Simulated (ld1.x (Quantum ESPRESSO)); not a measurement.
**Al: an ultrasoft potential and its near relatives**

Aim: generate and test one potential in full, then change a few of its settings and see what happens to hardness, ghosts and transferability.

The numbers are computed with ld1.x (Quantum ESPRESSO) 7.5 (PBE, scalar-relativistic, spin-unpolarised reference atom).

## (1) Settings

Typed settings, in words:

```json
{
 "element": "aluminium (Al, Z = 13)",
 "type": "ultrasoft",
 "frozen core": "[Ne]",
 "valence charge": "3",
 "reference configuration": "3s2 3p1",
 "partial waves": "3s (bound): rcut 1.75, rcutus 2.42 bohr; 3s channel at 1.65 Ry: rcut 1.75, rcutus 2.42 bohr; 3p (bound): rcut 2.55, rcutus 3.10 bohr; 3p channel at 1.7 Ry: rcut 2.55, rcutus 3.10 bohr",
 "local potential": "all-electron potential smoothed inside 2.65 bohr (lloc = -1)",
 "core correction": "a·sin(br)/r model core, default radius (core density twice the valence density)",
 "augmentation charge": "built from norm-conserving waves at rcut, not smoothed further"
}
```

The outer shells as boxes (Hund's rule for the drawing; the calculation is spin-unpolarised):

```
[Ne] core
3s [↑↓]
3p [↑ ][  ][  ]
```

## (2) The first potential

File Al.in:

```
 &input
   title='Al', zed=13., rel=1, dft='PBE', iswitch=3,
   config='[Ne] 3s2 3p1',
   nld=2, rlderiv=3.35, eminld=-3.0, emaxld=5.0, deld=0.02
 /
 &inputp
   pseudotype=3, tm=.true., lloc=-1, rcloc=2.65,
   nlcc=.true.,
   file_pseudopw='Al.UPF', file_wfcaegen='ae.wfc', file_wfcncgen='nc.wfc', file_beta='beta', file_chi='chi', file_wfcusgen='us.wfc'
 /
4
3S  1  0   2.00   0.00  1.75  2.42  0.0
3S  1  0   0.00   1.65  1.75  2.42  0.0
3P  2  1   1.00   0.00  2.55  3.10  0.0
3P  2  1   0.00   1.70  2.55  3.10  0.0
 &test
   configts(1)='3s2 3p1'
 /
```

Command:

```
$ ld1.x < Al.in > Al.out
```

What the program wrote to Al.out (without the banner and most projector matrices):

```text
     Program LD1 v.7.5
     --------------------------- All-electron run ----------------------------

     Al
     scalar relativistic calculation

     atomic number is 13.00
     dft =PBE   lsd =0 sic =0 latt =0  beta=0.20 tr2=1.0E-14
     Exchange-correlation= PBE
                           (   1   4   3   4   0   0   0)
     mesh =1135 r(mesh) = 100.48924 a.u. xmin = -7.00 dx = 0.01250
     1 Ry =  13.60569312 eV, c = 137.03599908

     n l     nl                  e(Ry)          e(Ha)          e(eV)
     1 0     1S 1( 2.00)      -111.0670       -55.5335     -1511.1441
     2 0     2S 1( 2.00)        -7.9500        -3.9750      -108.1651
     2 1     2P 1( 6.00)        -5.1187        -2.5593       -69.6432
     3 0     3S 1( 2.00)        -0.5698        -0.2849        -7.7529
     3 1     3P 1( 1.00)        -0.1993        -0.0997        -2.7121

     final scf error:  7.9E-15 reached in  23 iterations

     Etot =    -485.370441 Ry,    -242.685221 Ha,   -6603.801277 eV

     Ekin =     486.252059 Ry,     243.126029 Ha,    6615.796290 eV
     Encl =   -1160.737048 Ry,    -580.368524 Ha,  -15792.632076 eV
     Eh   =     225.977757 Ry,     112.988878 Ha,    3074.584008 eV
     Exc  =     -36.863208 Ry,     -18.431604 Ha,    -501.549499 eV

     normalization and overlap integrals

     s(1S/1S) =  1.000000  <r> =   0.1202  <r2> =    0.0195  r(max) =   0.0779
     s(2S/2S) =  1.000000  <r> =   0.6261  <r2> =    0.4701  r(max) =   0.4954
     s(2P/2P) =  1.000000  <r> =   0.6034  <r2> =    0.4632  r(max) =   0.4264
     s(3S/3S) =  1.000000  <r> =   2.5429  <r2> =    7.5539  r(max) =   2.0856
     s(3P/3P) =  1.000000  <r> =   3.4481  <r2> =   14.3562  r(max) =   2.6447

     ------------------------ End of All-electron run ------------------------

     --------------------- Generating US pseudopotential ---------------------

      Generating local potential from pseudized AE potential:
      Matching radius rcloc =   2.6500

      Local pseudo, rcloc= 2.678 Estimated cut-off energy=     3.36 Ry

      Computing core charge for nlcc:

       r > 1.31 : true rho core
       r < 1.31 : rho core = a sin(br)/r    a=   1.82  b=   2.07

      Integrated core pseudo-charge :   1.46

      Wfc   3S  rcut= 1.751  Using Troullier-Martins method
      Wfc-us  3S rcutus= 2.423  Estimated cut-off energy=     7.89 Ry

      Wfc   3S  rcut= 1.751  Using Troullier-Martins method
      Wfc-us  3S rcutus= 2.423  Estimated cut-off energy=    15.23 Ry

      Wfc   3P  rcut= 2.547  Using Troullier-Martins method
      Wfc-us  3P rcutus= 3.111  Estimated cut-off energy=     7.91 Ry
     Message from routine find_coeff:
     giving up minimization, the error is still 0.1319E+03

      Wfc   3P  rcut= 2.547  Using Troullier-Martins method
      Wfc-us  3P rcutus= 3.111  Estimated cut-off energy=    16.32 Ry

     ------------------- End of pseudopotential generation -------------------

     [... the all-electron block is printed once more ...]


     Computing logarithmic derivative in   3.33282
     Computing logarithmic derivative in   3.33282
     Computing the partial wave expansion
     R is outside the sphere for l=    0 j= 0.00
     R is outside the sphere for l=    0 j= 0.00
     R is outside the sphere for l=    1 j= 0.00
     R is outside the sphere for l=    1 j= 0.00

     ---------------------- Testing the pseudopotential ----------------------

     Al
     scalar relativistic calculation

     atomic number is 13.00   valence charge is  3.00
     dft =PBE   lsd =0 sic =0 latt =0  beta=0.20 tr2=1.0E-14
     mesh =1135 r(mesh) = 100.48924 xmin = -7.00 dx = 0.01250

     n l     nl             e AE (Ry)        e PS (Ry)    De AE-PS (Ry)
     1 0     3S   1( 2.00)       -0.56982       -0.56983        0.00000
     2 1     3P   1( 1.00)       -0.19934       -0.19934        0.00000

     eps = 1.6E-16  iter =  3

     Etot =    -485.370441 Ry,    -242.685221 Ha,   -6603.801277 eV
     Etotps =    -5.195488 Ry,      -2.597744 Ha,     -70.688213 eV

     Ekin =       1.362220 Ry,       0.681110 Ha,      18.533948 eV
     Encl =      -7.194541 Ry,      -3.597271 Ha,     -97.886724 eV
     Ehrt =       2.882036 Ry,       1.441018 Ha,      39.212099 eV
     Ecxc =      -2.612802 Ry,      -1.306401 Ha,     -35.548982 eV
     (Ecc =      -1.274256 Ry,      -0.637128 Ha,     -17.337135 eV)
     Epseu=       0.367599 Ry,       0.183800 Ha,       5.001446 eV

     ---------------------- End of pseudopotential test ----------------------
```

Wall time 0.87 s (1 thread, shared host). This counts the later configuration tests of the new file too.

All-electron and pseudo partial waves u(r) = r·R(r), from the program's wave files:

```csv
r (bohr),3p AE,3p PS,3s AE,3s PS
0.155,-0.1268,0.0068,0.0136,0.0898
0.310,-0.2104,0.0269,-0.2459,0.1777
0.465,-0.1944,0.0591,-0.2884,0.2620
0.620,-0.1220,0.1015,-0.1862,0.3410
0.775,-0.0272,0.1517,-0.0268,0.4134
0.930,0.0714,0.2071,0.1398,0.4780
1.085,0.1647,0.2646,0.2897,0.5340
1.240,0.2484,0.3215,0.4138,0.5810
1.395,0.3211,0.3753,0.5102,0.6187
1.550,0.3829,0.4239,0.5814,0.6471
1.705,0.4344,0.4658,0.6306,0.6666
1.860,0.4760,0.4999,0.6604,0.6773
2.015,0.5080,0.5260,0.6736,0.6799
2.170,0.5312,0.5444,0.6733,0.6748
2.325,0.5467,0.5556,0.6622,0.6622
2.480,0.5553,0.5607,0.6428,0.6428
2.635,0.5581,0.5608,0.6172,0.6172
2.790,0.5559,0.5568,0.5874,0.5874
2.945,0.5495,0.5497,0.5548,0.5548
3.100,0.5398,0.5398,0.5206,0.5206
3.255,0.5274,0.5274,0.4859,0.4859
3.410,0.5130,0.5130,0.4513,0.4513
3.565,0.4969,0.4969,0.4175,0.4175
3.720,0.4797,0.4797,0.3849,0.3849
3.875,0.4617,0.4617,0.3537,0.3537
4.030,0.4432,0.4432,0.3242,0.3242
```

## (3) Configuration tests

File Al.test.in:

```
 &input
   title='Al', zed=13., rel=1, dft='PBE', iswitch=2,
   config='[Ne] 3s2 3p1'
 /
 &test
   file_pseudo='Al.UPF', nconf=8,
   configts(1)='3s2 3p1',
   configts(2)='3s2 3p0',
   configts(3)='3s1 3p0',
   configts(4)='3s2 3p0.5',
   configts(5)='3s1 3p1',
   configts(6)='3s0 3p3',
   configts(7)='3s1 3p2',
   configts(8)='3s2 3p1.3'
 /
```

Command:

```
$ ld1.x < Al.test.in > Al.test.out
```

Al.test.out, the pseudopotential blocks:

```text
     ---------------------- Testing the pseudopotential ----------------------

     Al
     scalar relativistic calculation

     atomic number is 13.00   valence charge is  3.00
     dft =PBE   lsd =0 sic =0 latt =0  beta=0.20 tr2=1.0E-14
     mesh =1135 r(mesh) = 100.48924 xmin = -7.00 dx = 0.01250

     n l     nl             e AE (Ry)        e PS (Ry)    De AE-PS (Ry)
     1 0     3S   1( 2.00)       -0.56982       -0.56983        0.00000
     2 1     3P   1( 1.00)       -0.19934       -0.19934        0.00000

     eps = 1.6E-16  iter =  3

     Etot =    -485.370441 Ry,    -242.685221 Ha,   -6603.801276 eV
     Etotps =    -5.195488 Ry,      -2.597744 Ha,     -70.688213 eV

     Ekin =       1.362220 Ry,       0.681110 Ha,      18.533948 eV
     Encl =      -7.194541 Ry,      -3.597271 Ha,     -97.886724 eV
     Ehrt =       2.882036 Ry,       1.441018 Ha,      39.212099 eV
     Ecxc =      -2.612802 Ry,      -1.306401 Ha,     -35.548982 eV
     (Ecc =      -1.274256 Ry,      -0.637128 Ha,     -17.337135 eV)
     Epseu=       0.367599 Ry,       0.183800 Ha,       5.001446 eV

     ---------------------- End of pseudopotential test ----------------------

     ---------------------- Testing the pseudopotential ----------------------

     Al
     scalar relativistic calculation

     atomic number is 13.00   valence charge is  3.00
     dft =PBE   lsd =0 sic =0 latt =0  beta=0.20 tr2=1.0E-14
     mesh =1135 r(mesh) = 100.48924 xmin = -7.00 dx = 0.01250

     n l     nl             e AE (Ry)        e PS (Ry)    De AE-PS (Ry)
     1 0     3S   1( 2.00)       -1.08854       -1.08816       -0.00038
     2 1     3P   1( 0.00)       -0.66543       -0.66280       -0.00263

     eps = 5.9E-16  iter =  9

     Etot =    -484.946999 Ry,    -242.473499 Ha,   -6598.040044 eV
     Etotps =    -4.772088 Ry,      -2.386044 Ha,     -64.927559 eV
     dEtot_ae =       0.423443 Ry
     dEtot_ps =       0.423400 Ry,   Delta E=       0.000043 Ry

     Ekin =       0.952886 Ry,       0.476443 Ha,      12.964678 eV
     Encl =      -5.391505 Ry,      -2.695753 Ha,     -73.355164 eV
     Ehrt =       1.512543 Ry,       0.756272 Ha,      20.579196 eV
     Ecxc =      -2.250898 Ry,      -1.125449 Ha,     -30.625023 eV
     (Ecc =      -1.274256 Ry,      -0.637128 Ha,     -17.337135 eV)
     Epseu=       0.404886 Ry,       0.202443 Ha,       5.508753 eV

     ---------------------- End of pseudopotential test ----------------------

     ---------------------- Testing the pseudopotential ----------------------

     Al
     scalar relativistic calculation

     atomic number is 13.00   valence charge is  3.00
     dft =PBE   lsd =0 sic =0 latt =0  beta=0.20 tr2=1.0E-14
     mesh =1135 r(mesh) = 100.48924 xmin = -7.00 dx = 0.01250

     n l     nl             e AE (Ry)        e PS (Ry)    De AE-PS (Ry)
     1 0     3S   1( 1.00)       -1.74543       -1.74310       -0.00233
     2 1     3P   1( 0.00)       -1.26440       -1.24543       -0.01897  !

     eps = 7.9E-16  iter =  9

     Etot =    -483.533964 Ry,    -241.766982 Ha,   -6578.814726 eV
     Etotps =    -3.360160 Ry,      -1.680080 Ha,     -45.717306 eV
     dEtot_ae =       1.836478 Ry
     dEtot_ps =       1.835328 Ry,   Delta E=       0.001150 Ry

     Ekin =       0.582397 Ry,       0.291199 Ha,       7.923916 eV
     Encl =      -2.836646 Ry,      -1.418323 Ha,     -38.594534 eV
     Ehrt =       0.406147 Ry,       0.203074 Ha,       5.525916 eV
     Ecxc =      -1.748215 Ry,      -0.874107 Ha,     -23.785677 eV
     (Ecc =      -1.274256 Ry,      -0.637128 Ha,     -17.337135 eV)
     Epseu=       0.236156 Ry,       0.118078 Ha,       3.213072 eV

     ---------------------- End of pseudopotential test ----------------------

     ---------------------- Testing the pseudopotential ----------------------

     Al
     scalar relativistic calculation

     atomic number is 13.00   valence charge is  3.00
     dft =PBE   lsd =0 sic =0 latt =0  beta=0.20 tr2=1.0E-14
     mesh =1135 r(mesh) = 100.48924 xmin = -7.00 dx = 0.01250

     n l     nl             e AE (Ry)        e PS (Ry)    De AE-PS (Ry)
     1 0     3S   1( 2.00)       -0.81538       -0.81655        0.00117
     2 1     3P   1( 0.50)       -0.41902       -0.41958        0.00055

     eps = 1.2E-15  iter =  7

     Etot =    -485.217152 Ry,    -242.608576 Ha,   -6601.715673 eV
     Etotps =    -5.041980 Ry,      -2.520990 Ha,     -68.599627 eV
     dEtot_ae =       0.153289 Ry
     dEtot_ps =       0.153508 Ry,   Delta E=      -0.000219 Ry

     Ekin =       1.207584 Ry,       0.603792 Ha,      16.430023 eV
     Encl =      -6.351054 Ry,      -3.175527 Ha,     -86.410490 eV
     Ehrt =       2.172892 Ry,       1.086446 Ha,      29.563705 eV
     Ecxc =      -2.441214 Ry,      -1.220607 Ha,     -33.214404 eV
     (Ecc =      -1.274256 Ry,      -0.637128 Ha,     -17.337135 eV)
     Epseu=       0.369811 Ry,       0.184906 Ha,       5.031538 eV

     ---------------------- End of pseudopotential test ----------------------

     ---------------------- Testing the pseudopotential ----------------------

     Al
     scalar relativistic calculation

     atomic number is 13.00   valence charge is  3.00
     dft =PBE   lsd =0 sic =0 latt =0  beta=0.20 tr2=1.0E-14
     mesh =1135 r(mesh) = 100.48924 xmin = -7.00 dx = 0.01250

     n l     nl             e AE (Ry)        e PS (Ry)    De AE-PS (Ry)
     1 0     3S   1( 1.00)       -1.14736       -1.15462        0.00727  !
     2 1     3P   1( 1.00)       -0.71655       -0.71950        0.00295

     eps = 6.8E-15  iter =  8

     Etot =    -484.519974 Ry,    -242.259987 Ha,   -6592.230085 eV
     Etotps =    -4.341787 Ry,      -2.170894 Ha,     -59.073022 eV
     dEtot_ae =       0.850467 Ry
     dEtot_ps =       0.853701 Ry,   Delta E=      -0.003234 Ry

     Ekin =       1.319474 Ry,       0.659737 Ha,      17.952360 eV
     Encl =      -5.008199 Ry,      -2.504100 Ha,     -68.140019 eV
     Ehrt =       1.369711 Ry,       0.684855 Ha,      18.635862 eV
     Ecxc =      -2.149103 Ry,      -1.074551 Ha,     -29.240031 eV
     (Ecc =      -1.274256 Ry,      -0.637128 Ha,     -17.337135 eV)
     Epseu=       0.126330 Ry,       0.063165 Ha,       1.718805 eV

     ---------------------- End of pseudopotential test ----------------------

     ---------------------- Testing the pseudopotential ----------------------

     Al
     scalar relativistic calculation

     atomic number is 13.00   valence charge is  3.00
     dft =PBE   lsd =0 sic =0 latt =0  beta=0.20 tr2=1.0E-14
     mesh =1135 r(mesh) = 100.48924 xmin = -7.00 dx = 0.01250

     n l     nl             e AE (Ry)        e PS (Ry)    De AE-PS (Ry)
     1 0     3S   1( 0.00)       -0.68211       -0.68842        0.00631  !
     2 1     3P   1( 3.00)       -0.28605       -0.28973        0.00368

     eps = 3.4E-15  iter = 10

     Etot =    -484.602331 Ry,    -242.301166 Ha,   -6593.350606 eV
     Etotps =    -4.425275 Ry,      -2.212637 Ha,     -60.208930 eV
     dEtot_ae =       0.768110 Ry
     dEtot_ps =       0.770213 Ry,   Delta E=      -0.002103 Ry

     Ekin =       1.992618 Ry,       0.996309 Ha,      27.110948 eV
     Encl =      -6.468373 Ry,      -3.234186 Ha,     -88.006693 eV
     Ehrt =       2.559573 Ry,       1.279786 Ha,      34.824763 eV
     Ecxc =      -2.444812 Ry,      -1.222406 Ha,     -33.263362 eV
     (Ecc =      -1.274256 Ry,      -0.637128 Ha,     -17.337135 eV)
     Epseu=      -0.064281 Ry,      -0.032140 Ha,      -0.874586 eV

     ---------------------- End of pseudopotential test ----------------------

     ---------------------- Testing the pseudopotential ----------------------

     Al
     scalar relativistic calculation

     atomic number is 13.00   valence charge is  3.00
     dft =PBE   lsd =0 sic =0 latt =0  beta=0.20 tr2=1.0E-14
     mesh =1135 r(mesh) = 100.48924 xmin = -7.00 dx = 0.01250

     n l     nl             e AE (Ry)        e PS (Ry)    De AE-PS (Ry)
     1 0     3S   1( 1.00)       -0.63016       -0.63244        0.00227
     2 1     3P   1( 2.00)       -0.24571       -0.24707        0.00135

     eps = 2.8E-16  iter =  9

     Etot =    -484.992719 Ry,    -242.496359 Ha,   -6598.662099 eV
     Etotps =    -4.817370 Ry,      -2.408685 Ha,     -65.543656 eV
     dEtot_ae =       0.377723 Ry
     dEtot_ps =       0.378118 Ry,   Delta E=      -0.000395 Ry

     Ekin =       1.649738 Ry,       0.824869 Ha,      22.445833 eV
     Encl =      -6.823095 Ry,      -3.411547 Ha,     -92.832936 eV
     Ehrt =       2.701199 Ry,       1.350600 Ha,      36.751686 eV
     Ecxc =      -2.521137 Ry,      -1.260568 Ha,     -34.301815 eV
     (Ecc =      -1.274256 Ry,      -0.637128 Ha,     -17.337135 eV)
     Epseu=       0.175925 Ry,       0.087962 Ha,       2.393576 eV

     ---------------------- End of pseudopotential test ----------------------

     ---------------------- Testing the pseudopotential ----------------------

     Al
     scalar relativistic calculation

     atomic number is 13.00   valence charge is  3.00
     dft =PBE   lsd =0 sic =0 latt =0  beta=0.20 tr2=1.0E-14
     mesh =1135 r(mesh) = 100.48924 xmin = -7.00 dx = 0.01250

     n l     nl             e AE (Ry)        e PS (Ry)    De AE-PS (Ry)
     1 0     3S   1( 2.00)       -0.44077       -0.43996       -0.00081
     2 1     3P   1( 1.30)       -0.08482       -0.08421       -0.00061

     eps = 5.1E-17  iter =  9

     Etot =    -485.412675 Ry,    -242.706338 Ha,   -6604.375895 eV
     Etotps =    -5.237625 Ry,      -2.618813 Ha,     -71.261522 eV
     dEtot_ae =      -0.042234 Ry
     dEtot_ps =      -0.042137 Ry,   Delta E=      -0.000096 Ry

     Ekin =       1.411786 Ry,       0.705893 Ha,      19.208333 eV
     Encl =      -7.623147 Ry,      -3.811574 Ha,    -103.718205 eV
     Ehrt =       3.300014 Ry,       1.650007 Ha,      44.898977 eV
     Ecxc =      -2.699143 Ry,      -1.349572 Ha,     -36.723712 eV
     (Ecc =      -1.274256 Ry,      -0.637128 Ha,     -17.337135 eV)
     Epseu=       0.372865 Ry,       0.186432 Ha,       5.073085 eV

     ---------------------- End of pseudopotential test ----------------------
```

Excitation and ionisation energies from 3s2 3p1, with the error of the potential.

| valence configuration | charge | ΔE all-electron (eV) | error AE − PS (meV) |
| --- | --- | --- | --- |
| 3s2 3p0 | +1 | 5.761 | +0.6 |
| 3s1 3p0 | +2 | 24.987 | +16 |
| 3s2 3p0.5 | +0.5 | 2.086 | -3.0 |
| 3s1 3p1 | +1 | 11.571 | -44 |
| 3s0 3p3 | 0 | 10.451 | -29 |
| 3s1 3p2 | 0 | 5.139 | -5.4 |
| 3s2 3p1.3 | -0.3 | -0.575 | -1.3 |

(Part 1 of 2 ends here.)
